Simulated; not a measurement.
# LuP: the cost of one run

Program: an electronic-structure code. Level of theory: reference: DFT, HSE06, plane waves, PAW. These are calculated values, not measurements.

6 further runs of the same task are left out: 6 that didn't finish.

## (1) The system as given

Symmetry: Fm-3m, No. 225, cubic system. Conventional cell: a = 5.520 Å, b = 5.520 Å, c = 5.520 Å, α = 90.00°, β = 90.00°, γ = 90.00°. Lu (site symmetry m-3m) is surrounded by 6 P at 2.76 Å. P (site symmetry m-3m) has 6 Lu at 2.76 Å as nearest neighbours.

Structure file:

```
CELL_PARAMETERS angstrom
0.00000 2.75996 2.75996
2.75996 0.00000 2.75996
2.75996 2.75996 0.00000
ATOMIC_POSITIONS crystal
Lu 0.00000 0.00000 0.00000
P 0.50000 0.50000 0.50000
```

## (2) Baseline

input.yaml reads:

```yaml
crystal:
  lattice:
    - [0.0, 2.7599572956, 2.7599572956]
    - [2.7599572956, 0.0, 2.7599572956]
    - [2.7599572956, 2.7599572956, 0.0]
  atoms:
    - { symbol: Lu, position: [0.0, 0.0, 0.0] }
    - { symbol: P, position: [0.5, 0.5, 0.5] }
kpoints:
  mp_grid: { grid: [4, 4, 4] }
hamiltonian:
  xc: hse06
scf:
  occupations: { method: fermi_dirac, width: 0.02 }
  n_extra_bands: 4
output:
  forces: true
  stress: true
  eigenvalues: true
```

Started as:

```
dft run input.yaml --threads 4 --pin off --max-ram 3686MiB --backend cpu --events-out ev --progress --plain --runs-dir out
```

What time and memory should one allow on 4 threads of an x86-64 CPU, shared host?

About 26 s, with a peak of 0.65 GiB.
